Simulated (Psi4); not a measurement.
# AlSi2H5O (SMILES [SiH3][Al]1[O][SiH2]1): TPSSh/6-31G(d) (spherical functions)

Aim: the vertical singlet–triplet gap of AlSi2H5O at TPSSh/6-31G* (spherical functions), from 2 runs. 

The results are computed with Psi4 1.11.

1 further run of the same task is left out (set aside as unsound or not needed).

### Step 1. Starting point

The species is AlSi2H5O (9 atoms), meant as a singlet with charge 0. SMILES: `[SiH3][Al]1[O][SiH2]1`. The shape is that of a PBE0-D4/def2-TZVP optimisation.

Bond lengths: Si1–Al2 2.450 Å, Al2–O3 1.745 Å, Al2–Si4 2.280 Å, O3–Si4 1.688 Å, Si1–H5 1.488 Å, Si1–H6 1.489 Å, Si1–H7 1.487 Å, Si4–H8 1.490 Å, Si4–H9 1.490 Å. Some angles: Si1–Al2–O3 129.7°, Si1–Al2–Si4 177.0°, O3–Al2–Si4 47.3°, Al2–O3–Si4 83.2°, Al2–Si4–O3 49.5°, Al2–Si1–H5 109.6°, Al2–Si1–H6 109.4°, Al2–Si1–H7 111.5°, Al2–Si4–H8 126.2°, Al2–Si4–H9 126.3°.

### Step 2. The energy at TPSSh/6-31G(d) (spherical functions)

The input, job.json:

```json
{
  "schema_name": "qcschema_input",
  "schema_version": 1,
  "molecule": {
    "schema_name": "qcschema_molecule",
    "schema_version": 2,
    "symbols": ["Si", "Al", "O", "Si", "H", "H", "H", "H", "H"],
    "geometry": [-1.23380219, 3.24484873, -2.52221746, -0.23602679, -0.28138022, 0.30764741, 2.63182157, -1.82415263, 0.82070806, 0.90442292, -3.54833874, 2.87408446, -3.33309894, 2.50709965, -4.24224618, -2.07888771, 5.45450549, -1.00023204, 0.9949408, 3.99261336, -4.06328911, 0.76212655, -6.28825265, 2.24310491, 1.75555557, -3.34481524, 5.54993666],
    "molecular_charge": 0,
    "molecular_multiplicity": 1,
    "fix_symmetry": "c1",
    "fix_com": true,
    "fix_orientation": true
  },
  "driver": "energy",
  "model": {
    "method": "tpssh",
    "basis": "6-31G*"
  },
  "keywords": {
    "puream": true,
    "e_convergence": 1e-09,
    "d_convergence": 1e-08,
    "scf_type": "pk",
    "dft_radial_points": 99,
    "dft_spherical_points": 590
  }
}
```

Run with:

```
$ psi4 --qcschema job.json -n 1 --memory 2200MB
```

stdout:

```text
[...]
  Running in c1 symmetry.
[...]
  Nuclear repulsion =  235.013439050145450
[...]
  Multiplicity = 1
[...]
  Nalpha       = 27
  Nbeta        = 27
[...]
    Number of basis functions: 78
[...]
   @RKS iter   1:  -899.35577575383638   -2.93421e-01   1.03577e-02 ADIIS/DIIS
[...]
   @RKS iter  12:  -899.66526360248179   -2.50111e-12   5.50931e-09 DIIS
[...]
    Orbital Energies [Eh]
    ---------------------
    Doubly Occupied:
       1A    -65.995710     2A    -65.983911     3A    -55.927208
       4A    -19.051731     5A     -5.226177     6A     -5.222190
       7A     -4.095849     8A     -3.575196     9A     -3.572831
      10A     -3.571884    11A     -3.568917    12A     -3.568799
      13A     -3.568658    14A     -2.642760    15A     -2.637689
      16A     -2.635953    17A     -0.930744    18A     -0.534331
      19A     -0.491496    20A     -0.393980    21A     -0.360394
      22A     -0.359461    23A     -0.353353    24A     -0.352406
      25A     -0.299309    26A     -0.285047    27A     -0.205320
[...]
  @RKS Final Energy:  -899.66526360248179
   => Energetics <=
    Nuclear Repulsion Energy =            235.0134390501454504
    One-Electron Energy =               -1714.7784016865671219
    Two-Electron Energy =                 644.2848506332331908
    DFT Exchange-Correlation Energy =     -64.1851515992933912
    Empirical Dispersion Energy =           0.0000000000000000
    VV10 Nonlocal Energy =                  0.0000000000000000
    Total Energy =                       -899.6652636024817866
[...]
 Multipole Moments:
 ------------------------------------------------------------------------------------
     Multipole            Electronic (a.u.)      Nuclear  (a.u.)        Total (a.u.)
 ------------------------------------------------------------------------------------
 L = 1.  Multiply by 2.5417464519 to convert [e a0] to [Debye]
 Dipole X            :        -12.0695487           11.4755508           -0.5939979
 Dipole Y            :         20.5525390          -20.1788734            0.3736656
 Dipole Z            :        -14.1348927           13.9784931           -0.1563997
 Magnitude           :                                                    0.7189717
[...]
```

The result, in JSON:

```text
{
 "driver": "energy",
 "model": {
  "method": "tpssh",
  "basis": "6-31G*"
 },
 "success": true,
 "return_result": -899.6652636024818,
 "properties": {
  "calcinfo_nbasis": 78,
  "calcinfo_nmo": 78,
  "calcinfo_nalpha": 27,
  "calcinfo_nbeta": 27,
  "calcinfo_natom": 9,
  "nuclear_repulsion_energy": 235.01343905014545,
  "return_energy": -899.6652636024818,
  "scf_one_electron_energy": -1714.7784016865671,
  "scf_two_electron_energy": 644.2848506332332,
  "scf_xc_energy": -64.18515159929339,
  "scf_dipole_moment": [-0.593997877580362, 0.3736655567403382, -0.15639968600830123],
  "scf_total_energy": -899.6652636024818,
  "scf_iterations": 12
 }
}
```

It took 59 s on 1 thread of Intel Xeon Platinum 8259CL at 2.50GHz (Skylake/Cascade Lake), shared host; peak memory 1.4 GiB.

### Step 3. The triplet at the same level

The input, job.py:

```python
import psi4

psi4.set_memory(2200000000)
psi4.set_num_threads(1)
psi4.core.set_output_file('run.log', False)

geom = psi4.geometry("""
0 3
Si
Al 1 2.450152
O 2 1.744515 1 129.7168
Si 3 1.687825 2 83.22528 1 179.88024
H 1 1.488279 2 109.5644 3 124.23694
H 1 1.488596 5 108.22216 2 -119.22646
H 1 1.487482 5 109.04571 6 -118.46243
H 4 1.489755 3 114.15444 2 117.9645
H 4 1.489804 8 107.37749 3 -127.59848
units angstrom
symmetry c1
no_reorient
no_com
""")

options = {'reference': 'uks', 'puream': True, 'e_convergence': 1e-09, 'd_convergence': 1e-08, 'scf_type': 'pk', 'dft_radial_points': 99, 'dft_spherical_points': 590, 'maxiter': 100}
psi4.set_options(options)

result, w = psi4.energy("tpssh/6-31G*", return_wfn=True)
psi4.oeprop(w, "QUADRUPOLE", "MULLIKEN_CHARGES", "WIBERG_LOWDIN_INDICES")
print(f'tpssh/6-31G* energy: {result:.10f} Eh')
```

Run with:

```
$ python job.py
```

run.log:

```text
[...]
  Running in c1 symmetry.
[...]
  Nuclear repulsion =  235.013416177567279
[...]
  Multiplicity = 3
[...]
  Nalpha       = 28
  Nbeta        = 26
[...]
    Number of basis functions: 78
[...]
   @UKS iter   1:  -899.29943603201070   -2.37082e-01   9.69509e-03 ADIIS/DIIS
[...]
   @UKS iter  19:  -899.56750538276913   -7.73070e-12   5.11249e-09 DIIS
[...]
   @S^2 Observed:                2.010865353E+00
[...]
  @UKS Final Energy:  -899.56750538276913
   => Energetics <=
    Nuclear Repulsion Energy =            235.0134161775672794
    One-Electron Energy =               -1714.0066684918490409
    Two-Electron Energy =                 643.5805913054250595
    DFT Exchange-Correlation Energy =     -64.1548443739124252
    Empirical Dispersion Energy =           0.0000000000000000
    VV10 Nonlocal Energy =                  0.0000000000000000
    Total Energy =                       -899.5675053827691272
[...]
 Multipole Moments:
 ------------------------------------------------------------------------------------
     Multipole            Electronic (a.u.)      Nuclear  (a.u.)        Total (a.u.)
 ------------------------------------------------------------------------------------
 L = 1.  Multiply by 2.5417464519 to convert [e a0] to [Debye]
 Dipole X            :         -0.0244152            0.0107409           -0.0136743
 Dipole Y            :         -0.0936321            0.7370012            0.6433691
 Dipole Z            :          3.5602611           -2.7893453            0.7709157
 Magnitude           :                                                    1.0042021
 L = 2.  Multiply by 1.3450342976 to convert [e a0^2] to [Debye ang]
 Quadrupole XX       :        -58.6586659           20.6791730          -37.9794929
 Quadrupole XY       :         -0.0614205            0.0199506           -0.0414699
[...]
  Mulliken Charges: (a.u.)
   Center  Symbol    Alpha    Beta     Spin     Total
       1    SI     6.94132  6.95128 -0.00996  0.10740
       2    AL     6.95545  5.86558  1.08987  0.17897
       3     O     4.43658  4.11413  0.32245 -0.55070
       4    SI     6.96723  6.45763  0.50961  0.57514
       5     H     0.54099  0.52377  0.01723 -0.06476
       6     H     0.54205  0.52183  0.02022 -0.06388
       7     H     0.52569  0.52584 -0.00014 -0.05153
       8     H     0.54581  0.51976  0.02605 -0.06558
       9     H     0.54486  0.52018  0.02468 -0.06505
   Total alpha = 28.00000, Total beta = 26.00000, Total charge =  0.00000
[...]
```

The script printed:

```text
tpssh/6-31G* energy: -899.5675053828 Eh
```

Run time: 2.1 min. Hardware: 1 thread of Intel Xeon Platinum 8259CL at 2.50GHz (Skylake/Cascade Lake), shared host; peak memory 1.4 GiB.

### Step 4. Outcome

Level: TPSSh/6-31G* (spherical functions).

```
                                        quantity          value
                           singlet: total energy  -899.66526 Eh
                          singlet: dipole moment         1.83 D
                            singlet: HOMO energy       -5.59 eV
                            singlet: LUMO energy       -1.98 eV
                          singlet: HOMO–LUMO gap        3.61 eV
                           triplet: total energy  -899.56751 Eh
                          triplet: dipole moment         2.55 D
     triplet: HOMO energy (highest over α and β)       -3.17 eV
                                   triplet: ⟨S²⟩          2.011
vertical energy of the triplet above the singlet       2.660 eV
```

In words: At this shape the triplet lies 2.66 eV (61 kcal/mol) above the singlet.
